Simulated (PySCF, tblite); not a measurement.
**C4H12GeN3P: geometry, infrared bands and NMR shifts**

Wanted: the infrared bands and NMR shifts of C4H12GeN3P (`CC[C@H](C#N)[Ge]([NH2])([NH2])[PH2]`), by calculation.

Computed with tblite 0.8.0 and PySCF 2.14.0, with density-fitted response routines of our own, on a single molecule in the gas phase. Atoms are numbered from 0 throughout.

### Step 1. Starting geometry

21 atoms, charge 0, multiplicity 1; geometry from: force field or distance geometry start.

Bonds of the start (Å): C0–C1 1.53, C1–C2 1.49, C2–C3 1.45, C3–N4 1.18, C2–Ge5 1.94, Ge5–N6 1.86, Ge5–N7 1.84, Ge5–P8 2.29, C0–H9 1.10, C0–H10 1.13, C0–H11 1.10, C1–H12 1.13, C1–H13 1.09, C2–H14 1.12, N6–H15 1.04, N6–H16 1.04, N7–H17 1.04, N7–H18 1.05, P8–H19 1.44, P8–H20 1.46.

### Step 2. Relaxing the molecule with GFN2-xTB

The job: settings as JSON, then the geometry in Å.

```
{"job": {"kind": "relax", "xc": "GFN2-xTB", "basis": "xTB"}, "charge": 0, "multiplicity": 1}
C      3.027900     0.173600    -0.113100
C      1.582400     0.468500    -0.513100
C      0.703900    -0.343900     0.380300
C      0.956700    -1.762100     0.221100
N      1.148400    -2.923200     0.113600
Ge    -1.191100    -0.026200     0.125800
N     -2.073700    -1.583100     0.644300
N     -1.661800     0.317700    -1.622000
P     -1.861500     1.625200     1.563600
H      3.501600    -0.549700    -0.795200
H      3.060800    -0.264300     0.924900
H      3.591200     1.116100    -0.084300
H      1.404800     1.543100    -0.213800
H      1.391200     0.405900    -1.585100
H      0.926100    -0.047900     1.439500
H     -3.107000    -1.470400     0.588700
H     -1.817100    -1.743300     1.642900
H     -2.076500     1.268200    -1.694400
H     -2.435000    -0.348800    -1.870300
H     -3.136100     1.245200     2.121300
H     -1.944100     2.916200     0.879200
```

The run is started by

```bash
$ OMP_NUM_THREADS=1 python probes_run.py task.json out
```

One launch serves the whole session: the jobs run in the order shown.

Output:

```text
step      E/eV     max force
  0    -756.85190    4.329
  1    -756.77028   14.124
  2    -757.37346    1.569
  3    -757.51194    1.381
  4    -757.80965    1.289
  5    -757.90186    1.109
  6    -757.95669    0.480
  7    -757.97811    0.373
  8    -757.99236    0.365
  9    -758.00659    0.375
 10    -758.01823    0.248
 11    -758.02694    0.193
 12    -758.03418    0.165
 13    -758.04120    0.228
 14    -758.04645    0.160
 15    -758.04964    0.121
 16    -758.05246    0.121
 17    -758.05631    0.175
 18    -758.06170    0.230
 19    -758.06884    0.223
 20    -758.07752    0.233
 21    -758.08738    0.230
 22    -758.09780    0.278
 23    -758.10777    0.261
 24    -758.11624    0.249
 25    -758.12329    0.234
 26    -758.12971    0.181
 27    -758.13544    0.169
 28    -758.14007    0.143
 29    -758.14385    0.260
 30    -758.14615    0.292
 31    -758.15181    0.261
 32    -758.15782    0.170
 33    -758.16372    0.176
 34    -758.16667    0.195
 35    -758.16932    0.157
 36    -758.17226    0.159
 37    -758.17472    0.131
 38    -758.17709    0.158
 39    -758.17991    0.143
 40    -758.18244    0.102
 41    -758.18430    0.082
 42    -758.18563    0.074
 43    -758.18673    0.117
 44    -758.18770    0.085
 45    -758.18865    0.077
 46    -758.18960    0.068
 47    -758.19072    0.087
 48    -758.19209    0.087
 49    -758.19363    0.098
 50    -758.19485    0.077
 51    -758.19565    0.063
 52    -758.19622    0.057
 53    -758.19680    0.078
 54    -758.19738    0.076
 55    -758.19783    0.041
 56    -758.19807    0.033
 57    -758.19828    0.030
 58    -758.19852    0.047
 59    -758.19878    0.053
 60    -758.19903    0.052
 61    -758.19929    0.042
 62    -758.19964    0.048
 63    -758.20010    0.056
 64    -758.20062    0.067
 65    -758.20113    0.054
 66    -758.20167    0.061
 67    -758.20236    0.094
 68    -758.20336    0.134
 69    -758.20467    0.169
 70    -758.20583    0.146
 71    -758.20658    0.098
 72    -758.20716    0.124
 73    -758.20782    0.124
 74    -758.20878    0.088
 75    -758.20966    0.080
 76    -758.21052    0.062
 77    -758.21107    0.073
 78    -758.21169    0.092
 79    -758.21230    0.110
 80    -758.21331    0.072
 81    -758.21491    0.131
 82    -758.21664    0.122
 83    -758.21924    0.152
 84    -758.22172    0.104
 85    -758.22316    0.166
 86    -758.22504    0.119
 87    -758.22522    0.246
 88    -758.22702    0.125
 89    -758.22746    0.081
 90    -758.22793    0.076
 91    -758.22875    0.103
 92    -758.22937    0.109
 93    -758.23026    0.060
 94    -758.23068    0.072
 95    -758.23131    0.139
 96    -758.23222    0.171
 97    -758.23329    0.135
 98    -758.23397    0.100
 99    -758.23445    0.089
100    -758.23504    0.060
101    -758.23539    0.049
102    -758.23590    0.047
103    -758.23634    0.068
104    -758.23687    0.063
105    -758.23747    0.099
106    -758.23824    0.059
107    -758.23879    0.052
108    -758.23933    0.070
109    -758.24000    0.087
110    -758.24068    0.083
111    -758.24110    0.139
112    -758.24195    0.076
113    -758.24271    0.097
114    -758.24397    0.127
115    -758.24545    0.125
116    -758.24720    0.145
117    -758.24856    0.188
118    -758.25078    0.109
119    -758.25252    0.094
120    -758.25657    0.290
121    -758.25866    0.205
122    -758.26186    0.166
123    -758.26624    0.134
124    -758.26717    0.435
125    -758.27256    0.199
126    -758.27541    0.161
127    -758.27912    0.242
128    -758.28136    0.159
129    -758.28381    0.099
130    -758.28530    0.166
131    -758.28635    0.141
132    -758.28773    0.122
133    -758.28989    0.177
134    -758.29125    0.155
135    -758.29363    0.137
136    -758.29546    0.081
137    -758.29641    0.190
138    -758.29790    0.055
139    -758.29886    0.088
140    -758.29975    0.084
141    -758.30018    0.082
142    -758.30077    0.056
143    -758.30113    0.061
144    -758.30149    0.061
145    -758.30185    0.054
146    -758.30215    0.051
147    -758.30236    0.031
148    -758.30253    0.043
149    -758.30273    0.044
150    -758.30311    0.035
151    -758.30342    0.038
152    -758.30363    0.034
153    -758.30381    0.028
154    -758.30402    0.027
155    -758.30428    0.038
156    -758.30453    0.040
157    -758.30470    0.035
158    -758.30483    0.030
159    -758.30496    0.025
160    -758.30511    0.029
161    -758.30527    0.033
162    -758.30545    0.032
163    -758.30563    0.031
164    -758.30584    0.039
165    -758.30607    0.033
166    -758.30626    0.031
167    -758.30640    0.027
168    -758.30649    0.028
169    -758.30659    0.035
170    -758.30668    0.024
171    -758.30676    0.016
172    -758.30680    0.017
173    -758.30684    0.017
174    -758.30688    0.014
175    -758.30694    0.018
176    -758.30700    0.019
177    -758.30705    0.018
178    -758.30711    0.022
179    -758.30717    0.023
180    -758.30725    0.025
181    -758.30733    0.028
182    -758.30741    0.029
183    -758.30750    0.029
184    -758.30763    0.028
185    -758.30782    0.032
186    -758.30803    0.030
187    -758.30820    0.038
188    -758.30831    0.030
189    -758.30842    0.027
190    -758.30854    0.025
191    -758.30869    0.024
192    -758.30877    0.034
193    -758.30886    0.028
194    -758.30896    0.027
195    -758.30907    0.030
196    -758.30917    0.033
197    -758.30927    0.033
198    -758.30942    0.037
199    -758.30962    0.044
200    -758.30993    0.045
201    -758.31026    0.043
202    -758.31060    0.039
203    -758.31075    0.055
204    -758.31093    0.034
205    -758.31107    0.023
206    -758.31116    0.021
207    -758.31125    0.024
208    -758.31131    0.018
209    -758.31135    0.015
210    -758.31140    0.013
211    -758.31145    0.029
212    -758.31154    0.037
213    -758.31164    0.023
214    -758.31173    0.022
215    -758.31181    0.023
216    -758.31190    0.023
217    -758.31198    0.019
218    -758.31205    0.016
219    -758.31210    0.017
220    -758.31216    0.015
221    -758.31222    0.017
222    -758.31227    0.016
223    -758.31231    0.016
224    -758.31236    0.014
225    -758.31240    0.016
226    -758.31244    0.016
227    -758.31247    0.012
228    -758.31250    0.010
229    -758.31252    0.010
```

Step by step: (not every step is listed) (the energy doesn't fall at every step)

```csv
step,energy from step 0 (eV),largest force (eV/Å)
0,0.0000,4.3285
1,0.0816,14.1238
2,-0.5216,1.5690
3,-0.6600,1.3811
4,-0.9578,1.2893
5,-1.0500,1.1087
6,-1.1048,0.4802
7,-1.1262,0.3727
8,-1.1405,0.3652
29,-1.2920,0.2604
50,-1.3429,0.0768
71,-1.3547,0.0983
92,-1.3775,0.1092
113,-1.3908,0.0971
134,-1.4393,0.1547
155,-1.4524,0.0382
176,-1.4551,0.0189
197,-1.4574,0.0325
218,-1.4601,0.0162
224,-1.4605,0.0136
225,-1.4605,0.0158
226,-1.4605,0.0162
227,-1.4606,0.0119
228,-1.4606,0.0100
229,-1.4606,0.0102
```

Close pairs (by a distance rule), those that changed most:

```csv
bond,before (Å),after (Å),change (Å)
C2–Ge5,1.938,2.055,+0.117
P8–H20,1.464,1.386,-0.078
P8–H19,1.442,1.386,-0.056
N7–H18,1.051,1.011,-0.039
Ge5–P8,2.290,2.328,+0.038
C0–H10,1.127,1.089,-0.038
C1–H12,1.130,1.095,-0.035
C3–N4,1.182,1.147,-0.035
```

The final coordinates are the input of the step that follows.

### Step 3. Vibrational analysis with GFN2-xTB

The job: settings as JSON, then the geometry in Å.

```
{"job": {"kind": "ir", "xc": "GFN2-xTB", "basis": "xTB"}, "charge": 0, "multiplicity": 1}
C      3.018829     0.303166    -0.024490
C      1.531498     0.619482    -0.126429
C      0.670306    -0.497885     0.460157
C      0.798327    -1.718629    -0.259051
N      0.827376    -2.697264    -0.856742
Ge    -1.320476     0.005255     0.368140
N     -2.465739    -1.284359     1.025461
N     -1.624373     0.214098    -1.432364
P     -1.720408     1.979046     1.536761
H      3.247774    -0.615439    -0.561743
H      3.317193     0.176272     1.014921
H      3.607862     1.110453    -0.453940
H      1.309619     1.544976     0.414509
H      1.255930     0.768619    -1.172752
H      0.940821    -0.674585     1.505658
H     -2.502716    -1.379654     2.029858
H     -2.360763    -2.207247     0.626273
H     -2.593607     0.343033    -1.689975
H     -1.253994    -0.533078    -2.004659
H     -3.089170     1.829165     1.375375
H     -1.603208     2.731515     0.379265
```

Output:

```text
mode    cm-1     km/mol
  1      21.9      3.86
  2      53.4      4.28
  3      77.4      0.25
  4      86.0     10.94
  5     100.3      3.61
  6     114.0      1.26
  7     119.9      0.31
  8     152.8     40.33
  9     158.6      4.57
 10     186.5      3.97
 11     195.0     10.19
 12     214.7     33.13
 13     219.3      4.98
 14     256.3      3.32
 15     277.4      7.04
 16     349.5     22.84
 17     429.2     12.80
 18     506.5    133.37
 19     529.2     65.25
 20     540.9    188.19
 21     626.1     29.06
 22     638.4     99.83
 23     654.9     59.99
 24     683.5     38.65
 25     696.7     11.68
 26     764.1     58.40
 27     774.7    120.11
 28     811.6      7.84
 29     913.4     10.16
 30     999.0     15.28
 31    1026.9     35.16
 32    1086.1      3.07
 33    1102.4      3.50
 34    1120.6      8.61
 35    1142.9     28.77
 36    1231.3      5.27
 37    1289.6     13.08
 38    1331.9      2.58
 39    1416.5      1.91
 40    1480.3      0.74
 41    1489.0     25.49
 42    1492.2     35.55
 43    1500.6      4.13
 44    1502.5      1.99
 45    2286.4     75.40
 46    2351.4    121.91
 47    2372.3    349.56
 48    2915.4     22.64
 49    2937.6     49.69
 50    2978.1     22.43
 51    3024.0     44.78
 52    3031.4     28.50
 53    3036.5     31.88
 54    3411.4      0.52
 55    3420.5      1.04
 56    3436.6      1.44
 57    3456.2      2.26
```

The strongest bands and the atoms that carry them (share of the mass-weighted mode):

```csv
cm⁻¹,km/mol,atoms
506,133.4,"N6 50 %, N7 11 %, H15 11 %"
529,65.2,"C3 37 %, N7 12 %"
541,188.2,"N7 45 %, C3 15 %"
638,99.8,"H15 31 %, H16 28 %, N6 27 %"
775,120.1,"H18 40 %, H17 33 %, N7 10 %"
2286,75.4,"H19 56 %, H20 42 %"
2351,121.9,"H20 55 %, H19 41 %"
2372,349.6,"C3 60 %, N4 39 %"
```

### Step 4. Shielding tensors: PBE0/pcSseg-1

Settings changed since step 3:

```diff
@@ -1,2 +1,2 @@
-{"job": {"kind": "ir", "xc": "GFN2-xTB", "basis": "xTB"}, "charge": 0, "multiplicity": 1}
+{"job": {"kind": "nmr", "xc": "PBE0", "basis": "pcSseg-1"}, "charge": 0, "multiplicity": 1}
 C      3.018829     0.303166    -0.024490
```

Method: GIAO PBE0/pcSseg-1 NMR shielding, non-relativistic, gas phase.

Output:

```text
coarse grid: 79576 points
cycle   1  E = -2741.0906304252  dE =  1.759e-01  |g| = 1.103e+00  |ddm| = 4.256e+00
cycle   2  E = -2740.8631646510  dE =  2.275e-01  |g| = 1.503e+00  |ddm| = 1.819e+00
cycle   3  E = -2741.2144175714  dE = -3.513e-01  |g| = 3.817e-01  |ddm| = 1.342e+00
cycle   4  E = -2741.2437594562  dE = -2.934e-02  |g| = 1.177e-01  |ddm| = 3.330e-01
cycle   5  E = -2741.2463440376  dE = -2.585e-03  |g| = 2.640e-02  |ddm| = 1.001e-01
cycle   6  E = -2741.2464978714  dE = -1.538e-04  |g| = 6.155e-03  |ddm| = 2.737e-02
cycle   7  E = -2741.2465053031  dE = -7.432e-06  |g| = 1.690e-03  |ddm| = 7.488e-03
final grid: 167240 points
cycle   8  E = -2741.2464807489  dE =  2.319e-07  |g| = 2.087e-03  |ddm| = 5.035e-03
cycle   9  E = -2741.2464798987  dE =  8.502e-07  |g| = 2.916e-03  |ddm| = 5.404e-03
cycle  10  E = -2741.2464817899  dE = -1.891e-06  |g| = 2.524e-04  |ddm| = 3.007e-03
cycle  11  E = -2741.2464818044  dE = -1.455e-08  |g| = 7.508e-05  |ddm| = 3.035e-04
cycle  12  E = -2741.2464818054  dE = -9.495e-10  |g| = 1.633e-05  |ddm| = 5.875e-05
converged SCF energy = -2741.2464818054

GIAO shielding tensors (ppm)
atom      isotropic    diamagn.    paramagn.     s11        s22        s33       span
  0 C      169.649     245.489     -75.839    154.732    165.889    188.326     33.594
  1 C      161.256     248.356     -87.100    152.080    160.311    171.378     19.299
  2 C      159.363     257.029     -97.666    147.717    155.831    174.541     26.824
  3 C       59.964     263.746    -203.782    -57.058    -54.068    291.018    348.076
  4 N      -29.351     343.086    -372.437   -198.858   -179.818    290.622    489.479
  5 Ge    1255.821    2759.079   -1503.258   1179.680   1268.428   1319.354    139.674
  6 N      235.521     322.075     -86.554    206.862    233.407    266.295     59.432
  7 N      242.061     320.961     -78.901    218.738    242.864    264.580     45.842
  8 P      606.232     967.127    -360.895    539.864    630.770    648.062    108.198
  9 H       30.113      28.837       1.276     25.146     29.726     35.468     10.323
 10 H       30.896      28.684       2.211     26.513     28.786     37.389     10.876
 11 H       30.421      27.332       3.089     25.303     27.417     38.543     13.240
 12 H       30.337      33.014      -2.676     22.988     33.023     35.001     12.013
 13 H       29.887      33.210      -3.323     23.775     32.219     33.667      9.892
 14 H       30.080      33.978      -3.898     27.395     28.415     34.430      7.035
 15 H       31.266      32.634      -1.367     23.466     26.961     43.372     19.906
 16 H       30.642      33.466      -2.825     22.865     26.475     42.584     19.719
 17 H       31.237      31.678      -0.441     23.573     26.736     43.403     19.830
 18 H       30.621      34.959      -4.338     22.069     27.658     42.136     20.067
 19 H       30.269      28.964       1.305     24.437     27.804     38.568     14.131
 20 H       30.328      29.597       0.731     24.513     28.257     38.215     13.701
```

Run time: 2.3 min. Hardware: 1 thread of Arm Neoverse N1, shared host; peak memory 1.1 GiB.

Shifts follow as δ = σ(reference) − σ, with reference shieldings (ppm) from runs at the same level and on the same kind of geometry: ¹H TMS 31.72, ¹³C TMS 186.9, ¹⁵N NH3 267.7, ³¹P H3PO4 318.4, ⁷³Ge GeMe4 1331. The references are single molecules in the gas phase, so shifts against H2O, NH3, PH3, H3PO4 or CFCl3 are not on the usual liquid scales and can be off by tens of ppm. Atoms listed in one row are averaged.

```csv
atoms,environment,σ (ppm),δ (ppm)
C3,nitrile carbon,60.0,127.0
C2,"sp3 CH bonded to Ge, α to a nitrile",159.4,27.6
C1,sp3 CH2,161.3,25.7
C0,methyl carbon,169.6,17.3
H13,hydrogen on an sp3 CH2,29.89,1.83
H14,"hydrogen on an sp3 CH bonded to Ge, α to a nitrile",30.08,1.64
"H19, H20",hydrogen on a phosphorus bonded to Ge,30.30,1.42
H12,hydrogen on an sp3 CH2,30.34,1.38
"H9, H10, H11",hydrogen on a methyl carbon,30.48,1.24
"H17, H18",hydrogen on a nitrogen bonded to Ge,30.93,0.79
"H15, H16",hydrogen on a nitrogen bonded to Ge,30.95,0.76
N4,nitrile nitrogen,-29.4,297.1
N6,"nitrogen bonded to Ge, 2 H",235.5,32.2
N7,"nitrogen bonded to Ge, 2 H",242.1,25.7
Ge5,"germanium bonded to C, 2 N, P",1256,75
P8,"phosphorus bonded to Ge, 2 H",606.2,-287.9
```

Charges from the same density, by scheme (e):

```csv
atoms,Mulliken,IAO,Hirshfeld,ESP fit
C0,-0.24,-0.42,-0.12,-0.47
C1,-0.22,-0.24,-0.06,0.27
C2,-0.57,-0.39,-0.09,-0.53
C3,0.14,0.13,0.07,0.47
N4,-0.27,-0.28,-0.25,-0.52
Ge5,0.85,0.97,0.44,0.83
N6,-0.66,-0.81,-0.33,-1.03
N7,-0.67,-0.81,-0.33,-1.16
P8,-0.06,-0.11,-0.02,-0.38
```

Mayer bond orders: C0–C1 1.06, C1–C2 0.97, C2–C3 0.99, C3–N4 3.02, C2–Ge5 0.76, Ge5–N6 0.96, Ge5–N7 0.96, Ge5–P8 1.04.

The fields below are evaluated on a grid from the run's orbitals.

Frontier orbitals at PBE0/pcSseg-1, with the share of their density that lies nearest to each atom:

```csv
orbital,energy (eV),lies on
HOMO,-7.30,N6 36 %; C2 11 %; N7 11 %
LUMO,-0.01,P8 23 %; Ge5 19 %; N4 12 %
```

ELF in a plane through or near 7 of the atoms.

Ten even steps from ' ' (0.00) to '@' (1.00):
```
                                                        
                                                        
                                  ..                    
                              ::##%%**..                
                            ..##@@@@@@--......          
                  ..**##::    ##@@@@@@----**++..        
        **@@##::  ++@@@@@@    ::##%%**==%%@@%%--        
      **@@@@@@##..++@@@@%%..  ::==++==--++##**..        
      ++@@@@@@%%**++  ====  ..::::::==..                
        --****::++##..++##====..****....                
        ::##@@@@**--==##++****..++==..::--==::          
        ##@@@@@@##  ::**##**--::..::--++##%%**..        
        --@@@@##..::**--::**::    ..::==++++==..        
                  ==##**==##==      ++**--..            
                ..++##++==##==..    **##--              
                ..**%%**++##++..    ..--                
                  ++%%@@@@%%==..                        
                  ..==****==..                          
                                                        
                                                        
```
The map spans 12.5 Å across and 10.8 Å up, centred on the molecule. Atoms in the plane (x, y in Å): C1 (-1.6, 0.6), C3 (-0.8, -1.7), N4 (-0.9, -2.8), Ge5 (1.3, 0.0), H9 (-3.3, -0.7), H11 (-3.7, 1.0), H20 (1.6, 2.7).

log10 of the density (e/Å³) in the same plane.

Values, 10 rows by 14 columns:
```
-4.0 -4.0 -4.0 -4.0 -4.0 -4.0 -4.0 -4.0 -4.0 -4.0 -4.0 -4.0 -4.0 -4.0
-4.0 -4.0 -4.0 -4.0 -4.0 -4.0 -4.0 -2.9 -2.2 -2.2 -2.8 -3.5 -4.0 -4.0
-4.0 -4.0 -3.6 -3.3 -3.2 -2.5 -2.5 -1.8 -0.5 -0.4 -1.5 -2.2 -3.2 -4.0
-4.0 -3.4 -1.9 -1.4 -1.7 -0.7 -1.0 -1.6 -0.5 -0.3 -0.8 -1.5 -2.8 -4.0
-4.0 -2.7 -0.8  0.3 -0.1  0.5 -0.4 -1.0 -0.3 -0.5 -1.4 -2.2 -3.3 -4.0
-4.0 -3.0 -1.3  0.1 -0.1 -0.3  0.0 -0.3  1.1 -0.1 -1.0 -1.9 -3.4 -4.0
-4.0 -3.7 -2.0 -1.1 -1.3 -0.4  0.5 -0.8 -1.2 -0.8 -0.8 -1.7 -3.2 -4.0
-4.0 -4.0 -3.8 -3.1 -1.8 -0.1  0.6 -0.9 -2.0 -1.5 -1.6 -2.7 -4.0 -4.0
-4.0 -4.0 -4.0 -4.0 -2.2 -0.8 -0.4 -1.5 -2.8 -3.3 -3.4 -4.0 -4.0 -4.0
-4.0 -4.0 -4.0 -4.0 -4.0 -2.7 -2.5 -3.2 -4.0 -4.0 -4.0 -4.0 -4.0 -4.0
```
The map spans 12.5 Å across and 10.8 Å up, centred on the molecule. Atoms in the plane (x, y in Å): C1 (-1.6, 0.6), C3 (-0.8, -1.7), N4 (-0.9, -2.8), Ge5 (1.3, 0.0), H9 (-3.3, -0.7), H11 (-3.7, 1.0), H20 (1.6, 2.7).

On the surface of density 0.002 e/bohr³ the electrostatic potential runs from -1.77 V near N4 to 1.50 V near H15.

### Step 5. Summary of results

| quantity | value |
| --- | --- |
| strongest single infrared mode (GFN2-xTB) | 2372 cm⁻¹, 350 km/mol |
| zero-point energy (GFN2-xTB) | 98.7 kcal/mol |
| ¹³C shifts against TMS (PBE0/pcSseg-1) | 127.0, 27.6, 25.7, 17.3 ppm |
| ¹H shifts against TMS (PBE0/pcSseg-1, means over atoms taken as alike) | 1.83, 1.64, 1.42, 1.38, 1.24, 0.79, 0.76 ppm |
| ¹⁵N shifts against NH3 (PBE0/pcSseg-1) | 297.1, 32.2, 25.7 ppm |
| ⁷³Ge shifts against GeMe4 (PBE0/pcSseg-1) | 75 ppm |
| ³¹P shifts against H3PO4 (PBE0/pcSseg-1) | -287.9 ppm |
| surface potential, least and greatest | -1.77 V and 1.50 V |

What this shows: Relaxing lowered the energy by 1.461 eV in 229 steps; the close pair that moved most is C2–Ge5, from 1.938 to 2.055 Å. All 57 modes are real, so the xTB geometry is a minimum. The strongest single mode, at 2372 cm⁻¹, moves mainly C3 and N4. GFN2-xTB is a fitted tight-binding method: band positions and strengths are rough. Its intensities can rank the bands wrongly. At PBE0/pcSseg-1: The widest tensor belongs to N4: span 489 ppm, with a paramagnetic part of -372 ppm. Spin-orbit coupling is left out, which matters for shieldings and couplings at and beside the heavy atoms.
